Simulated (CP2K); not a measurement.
# triplet C2F6 at UBLYP-D3(BJ)/DZVP-MOLOPT-SR-GTH (core potential)

Aim: a single-point energy of triplet C2F6. 

The calculation is run with CP2K 2026.2.

2 further runs of the same task are left out: 2 that didn't finish.

### 1 The structure to begin with

C2F6 has 8 atoms, charge 0, and is taken as a triplet. As SMILES of the parent species, `FC(F)(F)C(F)(F)F`. Geometry: relaxed at PBE0-D4/def2-TZVP. That shape belongs to the parent species and isn't relaxed for this state.

Bond lengths: F1–C2 1.325 Å, C2–F3 1.325 Å, C2–F4 1.325 Å, C2–C5 1.549 Å, C5–F6 1.325 Å, C5–F7 1.325 Å, C5–F8 1.325 Å. Some angles: F1–C2–F3 109.1°, F1–C2–F4 109.1°, F1–C2–C5 109.8°, F3–C2–F4 109.1°, F3–C2–C5 109.8°, F4–C2–C5 109.8°, C2–C5–F6 109.8°, C2–C5–F7 109.8°, C2–C5–F8 109.8°, F6–C5–F7 109.1°.

### 2 The energy at UBLYP-D3(BJ)/DZVP-MOLOPT-SR-GTH (core potential)

The input, mol.inp:

```
&GLOBAL
  PROJECT mol
  RUN_TYPE ENERGY
  PRINT_LEVEL MEDIUM
&END GLOBAL
&FORCE_EVAL
  METHOD QS
  &DFT
    BASIS_SET_FILE_NAME BASIS_MOLOPT
    POTENTIAL_FILE_NAME GTH_POTENTIALS
    CHARGE 0
    MULTIPLICITY 3
    UNRESTRICTED_KOHN_SHAM T
    &QS
      METHOD GPW
      EPS_DEFAULT 1.0E-10
    &END QS
    &MGRID
      CUTOFF 400
      REL_CUTOFF 50
      NGRIDS 4
    &END MGRID
    &POISSON
      PERIODIC NONE
      POISSON_SOLVER MULTIPOLE
    &END POISSON
    &SCF
      SCF_GUESS ATOMIC
      EPS_SCF 1.0E-05
      MAX_SCF 40
      &OT ON
        MINIMIZER CG
        PRECONDITIONER FULL_ALL
      &END OT
      &OUTER_SCF
        EPS_SCF 1.0E-05
        MAX_SCF 5
      &END OUTER_SCF
    &END SCF
    &XC
      &XC_FUNCTIONAL BLYP
      &END XC_FUNCTIONAL
      &VDW_POTENTIAL
        POTENTIAL_TYPE PAIR_POTENTIAL
        &PAIR_POTENTIAL
          TYPE DFTD3(BJ)
          PARAMETER_FILE_NAME dftd3.dat
          REFERENCE_FUNCTIONAL BLYP
          R_CUTOFF 15
        &END PAIR_POTENTIAL
      &END VDW_POTENTIAL
    &END XC
    &PRINT
      &MOMENTS
        PERIODIC F
        REFERENCE COM
        MAX_MOMENT 1
      &END MOMENTS
      &MO_CUBES
        NLUMO 2
        NHOMO -1
        WRITE_CUBE F
      &END MO_CUBES
      &HIRSHFELD OFF
      &END HIRSHFELD
    &END PRINT
  &END DFT
  &SUBSYS
    &CELL
      ABC [angstrom] 10.2 10 9.3
      PERIODIC NONE
    &END CELL
    &COORD
      F      1.065570    -0.767260     1.152000
      C      0.662650    -0.397300    -0.054910
      F      1.596070     0.361280    -0.610920
      F      0.478560    -1.476610    -0.801220
      C     -0.662670     0.397270     0.054890
      F     -0.477000     1.479670     0.796360
      F     -1.068680     0.762200    -1.152500
      F     -1.594500    -0.359250     0.616310
    &END COORD
    &TOPOLOGY
      &CENTER_COORDINATES
      &END CENTER_COORDINATES
    &END TOPOLOGY
    &KIND F
      BASIS_SET DZVP-MOLOPT-SR-GTH-q7
      POTENTIAL GTH-BLYP-q7
    &END KIND
    &KIND C
      BASIS_SET DZVP-MOLOPT-SR-GTH-q4
      POTENTIAL GTH-BLYP-q4
    &END KIND
  &END SUBSYS
&END FORCE_EVAL
```

Started as:

```
$ OMP_NUM_THREADS=1 cp2k.psmp -i mol.inp -o mol.out
```

The program printed:

```text
CP2K| version string:                                       CP2K version 2026.2
 CP2K| Input file name                                                   mol.inp

 GLOBAL| Basis set file name                                        BASIS_MOLOPT
 GLOBAL| Potential file name                                      GTH_POTENTIALS
 GLOBAL| Coordinate file name                                      __STD_INPUT__
 GLOBAL| Method name                                                        CP2K
 GLOBAL| Project name                                                        mol
 GLOBAL| Run type                                                         ENERGY
 GLOBAL| FFT library                                                       FFTW3
 GLOBAL| Diagonalization library                                       ScaLAPACK
 GLOBAL| Global print level                                               MEDIUM
 GLOBAL| Total number of message passing processes                             1
 GLOBAL| Number of threads for this process                                    1
 GLOBAL| CPU model name                     Intel(R) Xeon(R) Processor @ 2.70GHz

 CELL| Volume [angstrom^3]:                                           948.600000
 CELL| Vector a [angstrom]:      10.200     0.000     0.000   |a| =    10.200000
 CELL| Vector b [angstrom]:       0.000    10.000     0.000   |b| =    10.000000
 CELL| Vector c [angstrom]:       0.000     0.000     9.300   |c| =     9.300000
 CELL| Angle (b,c), alpha [degree]:                                    90.000000
 CELL| Angle (a,c), beta  [degree]:                                    90.000000
 CELL| Angle (a,b), gamma [degree]:                                    90.000000
 CELL| Numerically orthorhombic:                                             YES
 CELL| Periodicity                                                          NONE

 GENERATE|  Preliminary Number of Bonds generated:                             0
 GENERATE|  Achieved consistency in connectivity generation.

 PW_GRID| Information for grid number                                          1
 PW_GRID| Cutoff [a.u.]                                                     30.6
 PW_GRID| spherical cutoff:                                                   NO
 PW_GRID|   Bounds   1              0      49                Points:          50
 PW_GRID|   Bounds   2              0      49                Points:          50
 PW_GRID|   Bounds   3              0      49                Points:          50
 PW_GRID| Volume element (a.u.^3)  0.5121E-01     Volume (a.u.^3)      6401.4702
 PW_GRID| Grid span                                                    HALFSPACE

 DFT| Spin unrestricted (spin-polarized) Kohn-Sham calculation               UKS
 DFT| Multiplicity                                                             3
 DFT| Number of spin states                                                    2
 DFT| Charge                                                                   0
 DFT| Self-interaction correction (SIC)                                       NO
 DFT| Cutoffs: density                                              1.000000E-10
 DFT|          gradient                                             1.000000E-10
 DFT|          tau                                                  1.000000E-10
 DFT|          cutoff_smoothing_range                               0.000000E+00
 DFT| XC density smoothing                                                  NONE
 DFT| XC derivatives                                                          PW

 FUNCTIONAL| BECKE88:
 FUNCTIONAL| LYP:

 vdW POTENTIAL|                                                   Pair Potential
 vdW POTENTIAL|          DFT-D3 (Version 3.1)
 vdW POTENTIAL|          Potential Form: S. Grimme et al, JCP 132: 154104 (2010)
 vdW POTENTIAL|          BJ Damping: S. Grimme et al, JCC 32: 1456 (2011)
 vdW POTENTIAL|          Cutoff Radius [Bohr]:                             28.35
 vdW POTENTIAL|          s6 Scaling Factor:                               1.0000
 vdW POTENTIAL|          a1 Damping Factor:                               0.4298
 vdW POTENTIAL|          s8 Scaling Factor:                               2.6996
 vdW POTENTIAL|          a2 Damping Factor:                               4.2359
 vdW POTENTIAL|          Cutoff for CN calculation:                   0.1000E-05

 QS| Method:                                                                 GPW
 QS| Density plane wave grid type                        NON-SPHERICAL FULLSPACE
 QS| Number of grid levels:                                                    4
 QS| Density cutoff [a.u.]:                                                200.0
 QS| Multi grid cutoff [a.u.]: 1) grid level                               200.0
 QS|                           2) grid level                                66.7
 QS|                           3) grid level                                22.2
 QS|                           4) grid level                                 7.4
 QS| Grid level progression factor:                                          3.0
 QS| Relative density cutoff [a.u.]:                                        25.0
 QS| Interaction thresholds: eps_pgf_orb:                                1.0E-05
 QS|                         eps_filter_matrix:                          0.0E+00
 QS|                         eps_core_charge:                            1.0E-12
 QS|                         eps_rho_gspace:                             1.0E-10
 QS|                         eps_rho_rspace:                             1.0E-10
 QS|                         eps_gvg_rspace:                             1.0E-05
[... 152 lines left out ...]
  Decoupling Energy:                                               0.0009605108
[... 7 lines left out ...]
  Decoupling Energy:                                               0.0002247762
[... 7 lines left out ...]
  Decoupling Energy:                                               0.0000215531
[... 7 lines left out ...]
  Decoupling Energy:                                               0.0000034512
[... 7 lines left out ...]
  Decoupling Energy:                                               0.0000043457
[... 7 lines left out ...]
  Decoupling Energy:                                               0.0000013685
[... 7 lines left out ...]
  Decoupling Energy:                                               0.0000010202
[... 7 lines left out ...]
  Decoupling Energy:                                               0.0000008921
[... 7 lines left out ...]
  Decoupling Energy:                                               0.0000007209
[... 7 lines left out ...]
  Decoupling Energy:                                               0.0000007292
[... 7 lines left out ...]
  Decoupling Energy:                                               0.0000007248
[... 7 lines left out ...]
  Decoupling Energy:                                               0.0000006678
[... 7 lines left out ...]
  Decoupling Energy:                                               0.0000006601
[... 7 lines left out ...]
  Decoupling Energy:                                               0.0000006622
[... 7 lines left out ...]
  Decoupling Energy:                                               0.0000006613
[... 7 lines left out ...]
  Decoupling Energy:                                               0.0000006644
[... 7 lines left out ...]
  Decoupling Energy:                                               0.0000006632
[... 7 lines left out ...]
  Decoupling Energy:                                               0.0000006564
[... 7 lines left out ...]
  Decoupling Energy:                                               0.0000006670
[... 7 lines left out ...]
  Decoupling Energy:                                               0.0000006478
[... 14 lines left out ...]
  Dispersion energy:                                           -0.00975617947450
[... 16 lines left out ...]
  Decoupling Energy:                                               0.0000006684
[... 7 lines left out ...]
  Decoupling Energy:                                               0.0000006498
[... 7 lines left out ...]
  Decoupling Energy:                                               0.0000006649
[... 7 lines left out ...]
  Decoupling Energy:                                               0.0000005779
[... 7 lines left out ...]
  Decoupling Energy:                                               0.0000005705
[... 7 lines left out ...]
  Decoupling Energy:                                               0.0000005448
[... 7 lines left out ...]
  Decoupling Energy:                                               0.0000004774
[... 7 lines left out ...]
  Decoupling Energy:                                               0.0000004905
[... 7 lines left out ...]
  Decoupling Energy:                                               0.0000004030
[... 7 lines left out ...]
  Decoupling Energy:                                               0.0000002003
[... 7 lines left out ...]
  Decoupling Energy:                                              -0.0000000463
[... 7 lines left out ...]
  Decoupling Energy:                                              -0.0000000556
[... 7 lines left out ...]
  Decoupling Energy:                                              -0.0000000653
[... 7 lines left out ...]
  Decoupling Energy:                                              -0.0000000910
    27 OT CG       0.35E+00    3.7     0.00000873      -156.4141456755 -1.14E-07

  *** SCF run converged in    27 steps ***

  Electronic density on regular grids:        -49.9999998385        0.0000001615
  Core density on regular grids:               49.9999999988       -0.0000000012
  Total charge density on r-space grids:        0.0000001604
  Total charge density g-space grids:           0.0000001604

  Overlap energy of the core charge distribution:               0.00000003088247
  Self energy of the core charge distribution:               -414.54248729920499
  Core Hamiltonian energy:                                    118.06354726951440
  Hartree energy:                                             171.47542254525911
  Exchange-correlation energy:                                -31.40087204246283
  Dispersion energy:                                           -0.00975617947450

  Total energy:                                              -156.41414567548634

  outer SCF iter =    2 RMS gradient =   0.87E-05 energy =       -156.4141456755
  outer SCF loop converged in   2 iterations or  132 steps

  Integrated spin density:                                          1.9999999833
  Integrated absolute spin density:                                 2.0190834757
  Ideal and single determinant S**2 :                    2.000000       2.002364

 !-----------------------------------------------------------------------------!
                     Mulliken Population Analysis

 #  Atom  Element  Kind  Atomic population (alpha,beta) Net charge  Spin moment
       1     F        1         3.586092     3.485314    -0.071406     0.100778
       2     C        2         2.212472     1.627595     0.159933     0.584876
       3     F        1         3.605065     3.426007    -0.031071     0.179058
[... 4 lines of this table left out ...]
       8     F        1         3.613072     3.436060    -0.049132     0.177012
 # Total charge and spin       26.000000    24.000000     0.000000     2.000000

 !-----------------------------------------------------------------------------!

 ELECTRIC/MAGNETIC MOMENTS
  Reference Point [Bohr]              9.63612176      9.44574225      8.78770346
  Charges
    Electronic=    -50.00000000    Core=    50.00000000    Total=     0.00000000
  Dipoles are based on the traditional operator.
  Dipole moment [Debye]
    X=  0.3908084E-02 Y= -0.4334701E-02 Z=  0.1224043E-02  Total=      0.0059633

  Eigenvalues of the occupied subspace spin            1
 ---------------------------------------------
      -1.26637492     -1.24321504     -1.17487500     -1.17345543
      -1.16472794     -1.16321104     -0.74646069     -0.64337903
      -0.60010279     -0.58953480     -0.58401968     -0.55962510
      -0.55562045     -0.46724022     -0.45178321     -0.45138910
      -0.44022750     -0.43990975     -0.42304360     -0.42134603
      -0.39993965     -0.39823595     -0.38761705     -0.38087873
      -0.36683575      0.01882446
 Fermi Energy [eV] :    0.512239

  Eigenvalues of the occupied subspace spin            2
 ---------------------------------------------
      -1.25235215     -1.23131240     -1.16514969     -1.15626804
      -1.15507576     -1.14669502     -0.70573050     -0.63297989
      -0.58451195     -0.57429172     -0.56420166     -0.54818362
      -0.53952452     -0.44788494     -0.43878037     -0.43771816
      -0.42738262     -0.42600215     -0.41618086     -0.41022123
      -0.39034955     -0.38418200     -0.38043784     -0.37348175
 Fermi Energy [eV] :  -10.162955

  Using OT eigensolver for additional unoccupied orbitals spin            1
  Lowest Eigenvalues of the unoccupied subspace spin            1
 -----------------------------------------------------
 OT| Eigensolver reached convergence in 221 iterations
       0.03555130      0.13841123

  Using OT eigensolver for additional unoccupied orbitals spin            2
  Lowest Eigenvalues of the unoccupied subspace spin            2
 -----------------------------------------------------
 OT| Eigensolver reached convergence in 147 iterations
      -0.32537132      0.05416327

 HOMO - LUMO gap [eV] :    0.455161
 HOMO - LUMO gap [eV] :    1.309151

 ENERGY| Total FORCE_EVAL ( QS ) energy [hartree]           -156.414145675486338

 MEMORY| Estimated peak process memory [MiB]                                1101

 -------------------------------------------------------------------------------
 ----                             MULTIGRID INFO                            ----
 -------------------------------------------------------------------------------
 count for grid        1:           6374          cutoff [a.u.]          200.00
 count for grid        2:           3056          cutoff [a.u.]           66.67
 count for grid        3:           1368          cutoff [a.u.]           22.22
 count for grid        4:            143          cutoff [a.u.]            7.41
 total gridlevel count  :          10941

 -------------------------------------------------------------------------------
 -                                                                             -
 -                                T I M I N G                                  -
 -                                                                             -
 -------------------------------------------------------------------------------
 SUBROUTINE                       CALLS  ASD         SELF TIME        TOTAL TIME
                                MAXIMUM       AVERAGE  MAXIMUM  AVERAGE  MAXIMUM
 CP2K                                 1  1.0    0.068    0.068  396.489  396.489
 qs_energies                          1  2.0    0.000    0.000  395.809  395.809
 scf_env_do_scf                       1  3.0    0.001    0.001  392.839  392.839
 scf_env_do_scf_inner_loop          132  4.0    0.026    0.026  386.088  386.088
 qs_ks_update_qs_env                134  5.0    0.003    0.003  303.536  303.536
 rebuild_ks_matrix                  132  6.0    0.001    0.001  303.510  303.510
 qs_ks_build_kohn_sham_matrix       132  7.0    0.045    0.045  303.509  303.509
 qs_vxc_create                      132  8.0    0.007    0.007  243.132  243.132
 fft_wrap_pw1pw2                   3262 10.1    0.132    0.132  236.627  236.627
 fft_wrap_pw1pw2_200               2062 11.7    4.077    4.077  228.912  228.912
 xc_vxc_pw_create                    67  9.0    4.911    4.911  169.874  169.874
 xc_pw_derive                      1194 11.0    0.047    0.047  163.543  163.543
 xc_rho_set_and_dset_create         132 10.0   16.774   16.774  154.066  154.066
 fft3d_s                           3263 12.1  106.236  106.236  106.283  106.283
 qs_rho_update_rho_low              133  5.0    0.003    0.003   87.701   87.701
 -------------------------------------------------------------------------------

 -------------------------------------------------------------------------------
```

It took 6.6 min on 1 thread of Intel Xeon at 2.70GHz, shared host; peak memory 1.1 GiB.

### 3 What came out

At UBLYP-D3(BJ)/DZVP-MOLOPT-SR-GTH (core potential):

| quantity | value |
| --- | --- |
| total energy | -156.41415 Eh |
| dipole moment | 0.01 D |
| HOMO energy (highest over α and β) | 0.51 eV |
| dispersion energy | -25.61 kJ/mol |
| ⟨S²⟩ | 2.002 |
